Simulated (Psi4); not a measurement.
# M06-2X/6-31G(d) (spherical functions) run of BPH3F3 (SMILES [BH3-][P+](F)(F)F)

What is the energy change on altering one bond length of BPH3F3 at M06-2X/6-31G* (spherical functions)? 

The results are computed with Psi4 1.11.

1 further run of the same task is left out (set aside as unsound or not needed).

### Step 1. The system as given

The species is BPH3F3 (8 atoms), meant as a singlet with charge 0. SMILES: `[BH3-][P+](F)(F)F`. Geometry: relaxed at PBE0-D4/def2-TZVP.

Bond lengths: B1–P2 1.835 Å, P2–F3 1.542 Å, P2–F4 1.542 Å, P2–F5 1.542 Å, B1–H6 1.207 Å, B1–H7 1.207 Å, B1–H8 1.207 Å. Some angles: B1–P2–F3 117.7°, B1–P2–F4 117.7°, B1–P2–F5 117.7°, F3–P2–F4 100.1°, F3–P2–F5 100.1°, F4–P2–F5 100.1°, P2–B1–H6 102.9°, P2–B1–H7 102.9°, P2–B1–H8 102.9°, H6–B1–H7 115.1°.

### Step 2. Energy and gradient at M06-2X/6-31G(d) (spherical functions)

run.py reads:

```python
import psi4

psi4.set_memory(2200000000)
psi4.set_num_threads(1)
psi4.set_output_file('output.dat', False)

m = psi4.geometry("""
0 1
B     -0.079940     0.958130     0.502960
P      0.055250    -0.662160    -0.347680
F      0.301370    -1.910790     0.523410
F     -1.155920    -1.141880    -1.173150
F      1.178770    -0.833130    -1.390240
H     -1.022770     0.798330     1.239980
H     -0.266070     1.727350    -0.408780
H      0.989320     1.064150     1.053500
units angstrom
symmetry c1
no_reorient
no_com
""")

options = {'basis': '6-31G*', 'reference': 'rks', 'puream': True, 'e_convergence': 1e-09, 'd_convergence': 1e-08, 'scf_type': 'pk', 'dft_radial_points': 99, 'dft_spherical_points': 590}
psi4.set_options(options)

E = psi4.gradient('m06-2x')
print('gradient / Eh bohr^-1')
print(E.np.round(6))
```

The run is started by

```console
$ python run.py
```

output.dat:

```text
[...]
  Running in c1 symmetry.
[...]
  Nuclear repulsion =  269.858079594122273
[...]
  Multiplicity = 1
[...]
  Nalpha       = 25
  Nbeta        = 25
[...]
    Number of basis functions: 80
[...]
   @RKS iter   1:  -667.30826941217458   -1.58932e-01   6.43401e-03 ADIIS/DIIS
[...]
   @RKS iter  11:  -667.44288559049403   -4.54747e-13   4.16082e-09 DIIS
[...]
    Orbital Energies [Eh]
    ---------------------
    Doubly Occupied:
       1A    -78.263432     2A    -25.330583     3A    -25.330564
       4A    -25.330527     5A     -7.059707     6A     -6.993649
       7A     -5.174865     8A     -5.174865     9A     -5.169756
      10A     -1.470891    11A     -1.414415    12A     -1.414403
      13A     -0.823198    14A     -0.697701    15A     -0.697035
      16A     -0.697030    17A     -0.621790    18A     -0.621787
      19A     -0.597170    20A     -0.581830    21A     -0.581820
      22A     -0.565484    23A     -0.409923    24A     -0.398887
      25A     -0.398884
[...]
  @RKS Final Energy:  -667.44288559049403
   => Energetics <=
    Nuclear Repulsion Energy =            269.8580795941222732
    One-Electron Energy =               -1459.4810986175962171
    Two-Electron Energy =                 550.7592541496261447
    DFT Exchange-Correlation Energy =     -28.5791207166462051
    Empirical Dispersion Energy =           0.0000000000000000
    VV10 Nonlocal Energy =                  0.0000000000000000
    Total Energy =                       -667.4428855904940292
[...]
 Multipole Moments:
 ------------------------------------------------------------------------------------
     Multipole            Electronic (a.u.)      Nuclear  (a.u.)        Total (a.u.)
 ------------------------------------------------------------------------------------
 L = 1.  Multiply by 2.5417464519 to convert [e a0] to [Debye]
 Dipole X            :         -5.7056324            5.7589593            0.0533269
 Dipole Y            :         68.3818337          -69.0205838           -0.6387501
 Dipole Z            :         35.9011293          -36.2364811           -0.3353518
 Magnitude           :                                                    0.7233991
[...]
  -Total Gradient:
     Atom            X                  Y                   Z
    ------   -----------------  -----------------  -----------------
       1        0.000588322081    -0.007068126817    -0.003720062052
       2        0.001076779376    -0.012869362371    -0.006740408429
       3       -0.002549070333     0.013205312083    -0.008573765184
       4        0.012362291526     0.005319813951     0.008695595145
       5       -0.011412529091     0.002220772518     0.010966573772
       6       -0.001358233199    -0.000950160761     0.000730462130
       7       -0.000219845658     0.000440273741    -0.001742407025
       8        0.001664788856    -0.000554971481     0.000453633711
[...]
```

Standard output:

```text
gradient / Eh bohr^-1
[[ 0.000588 -0.007068 -0.00372 ]
 [ 0.001077 -0.012869 -0.00674 ]
 [-0.002549  0.013205 -0.008574]
 [ 0.012362  0.00532   0.008696]
 [-0.011413  0.002221  0.010967]
 [-0.001358 -0.00095   0.00073 ]
 [-0.00022   0.00044  -0.001742]
 [ 0.001665 -0.000555  0.000454]]
```

It took 46 s on 1 thread of Intel Xeon Platinum 8259CL at 2.50GHz (Skylake/Cascade Lake), shared host; peak memory 1.4 GiB.

### Step 3. The distorted shape, same level

bf3h3p.xyz reads:

```xyz
8
BF3H3P
B     -0.641672     1.043611     1.024214
P     -0.506482    -0.576679     0.173574
F     -0.260362    -1.825309     1.044664
F     -1.717652    -1.056399    -0.651896
F      1.178770    -0.833130    -1.390240
H     -1.584502     0.883811     1.761234
H     -0.827802     1.812831     0.112474
H      0.427588     1.149631     1.574754
```

run.py reads:

```python
import numpy as np
from ase.calculators.psi4 import Psi4
from ase.io import read

mol = read('bf3h3p.xyz')
calc = Psi4(atoms=mol, method='m06-2x', basis='6-31G*', memory='2200MB', num_threads=1, charge=0, multiplicity=1, label='psi4-calc')
calc.psi4.set_options({'puream': True, 'e_convergence': 1e-09, 'd_convergence': 1e-08, 'scf_type': 'pk', 'dft_radial_points': 99, 'dft_spherical_points': 590})
mol.calc = calc

forces = mol.get_forces()
print(f'energy: {mol.get_potential_energy():.6f} eV')
print('forces / eV A^-1')
print(np.round(forces, 5))
```

The run is started by

```console
$ python run.py
```

psi4-calc.dat:

```text
[...]
  Running in c1 symmetry.
[...]
  Nuclear repulsion =  244.571821390108283
[...]
  Multiplicity = 1
[...]
  Nalpha       = 25
  Nbeta        = 25
[...]
    Number of basis functions: 80
[...]
   @RKS iter   1:  -667.08288176859594   -4.77593e-01   8.15801e-03 ADIIS/DIIS
[...]
   @RKS iter  13:  -667.30503480033576   -1.46656e-11   6.35780e-09 DIIS
[...]
    Orbital Energies [Eh]
    ---------------------
    Doubly Occupied:
       1A    -78.296926     2A    -25.365951     3A    -25.365938
       4A    -25.196787     5A     -7.092182     6A     -7.032610
       7A     -5.206327     8A     -5.205420     9A     -5.202302
      10A     -1.482952    11A     -1.443938    12A     -1.203882
      13A     -0.841204    14A     -0.712019    15A     -0.711329
      16A     -0.673474    17A     -0.634233    18A     -0.624232
      19A     -0.606055    20A     -0.496658    21A     -0.434417
      22A     -0.433347    23A     -0.428750    24A     -0.425350
      25A     -0.411649
[...]
  @RKS Final Energy:  -667.30503480033576
   => Energetics <=
    Nuclear Repulsion Energy =            244.5718213901082834
    One-Electron Energy =               -1409.2940733907707909
    Two-Electron Energy =                 525.9144909185539518
    DFT Exchange-Correlation Energy =     -28.4972737182271452
    Empirical Dispersion Energy =           0.0000000000000000
    VV10 Nonlocal Energy =                  0.0000000000000000
    Total Energy =                       -667.3050348003357612
[...]
 Multipole Moments:
 ------------------------------------------------------------------------------------
     Multipole            Electronic (a.u.)      Nuclear  (a.u.)        Total (a.u.)
 ------------------------------------------------------------------------------------
 L = 1.  Multiply by 2.5417464519 to convert [e a0] to [Debye]
 Dipole X            :         -0.1568838           -0.7692370           -0.9261208
 Dipole Y            :         -5.5469308            5.2905631           -0.2563677
 Dipole Z            :         -2.3799606            3.0591780            0.6792173
 Magnitude           :                                                    1.1767584
[...]
  -Total Gradient:
     Atom            X                  Y                   Z
    ------   -----------------  -----------------  -----------------
       1       -0.009975210859    -0.024722964634    -0.002648401786
       2       -0.063931451005     0.012976327902     0.060800412142
       3       -0.005911352703     0.006752034843     0.000935646158
       4        0.000454183114     0.003390600187     0.008347445089
       5        0.075923248892    -0.008990197022    -0.069290936874
       6        0.000571619925     0.008023008384     0.003148649222
       7       -0.000564404638     0.002193013568    -0.002829901790
       8        0.003244310304     0.000180642340     0.001609686383
[...]
```

Standard output:

```text
energy: -18158.294898 eV
forces / eV A^-1
[[ 0.51295  1.27131  0.13619]
 [ 3.28749 -0.66727 -3.12648]
 [ 0.30397 -0.3472  -0.04811]
 [-0.02336 -0.17435 -0.42924]
 [-3.90413  0.46229  3.56308]
 [-0.02939 -0.41256 -0.16191]
 [ 0.02902 -0.11277  0.14552]
 [-0.16683 -0.00929 -0.08277]]
```

Wall time 53 s (1 thread of Intel Xeon Platinum 8259CL at 2.50GHz (Skylake/Cascade Lake), shared host); peak memory 1.3 GiB.

### Step 4. What came out

At M06-2X/6-31G* (spherical functions):

| quantity | value |
| --- | --- |
| first shape: total energy | -667.44289 Eh |
| first shape: dipole moment | 1.84 D |
| first shape: HOMO energy | -10.85 eV |
| first shape: LUMO energy | 1.46 eV |
| first shape: HOMO–LUMO gap | 12.32 eV |
| first shape: largest force on an atom | 0.824 eV/Å |
| distorted shape: total energy | -667.30503 Eh |
| distorted shape: dipole moment | 2.99 D |
| distorted shape: HOMO energy | -11.20 eV |
| distorted shape: LUMO energy | -3.03 eV |
| distorted shape: HOMO–LUMO gap | 8.18 eV |
| distorted shape: largest force on an atom | 5.306 eV/Å |
| energy change with the P2–F5 bond stretched from 1.542 to 2.313 Å | 3.751 eV |

What this shows: With the P2–F5 bond stretched from 1.542 to 2.313 Å the energy rises by 3.75 eV (87 kcal/mol). The first shape isn't relaxed at this level, so the change isn't measured from a minimum. The largest force (first shape) is 0.82 eV/Å: the shape isn't a stationary point for this species at this level.
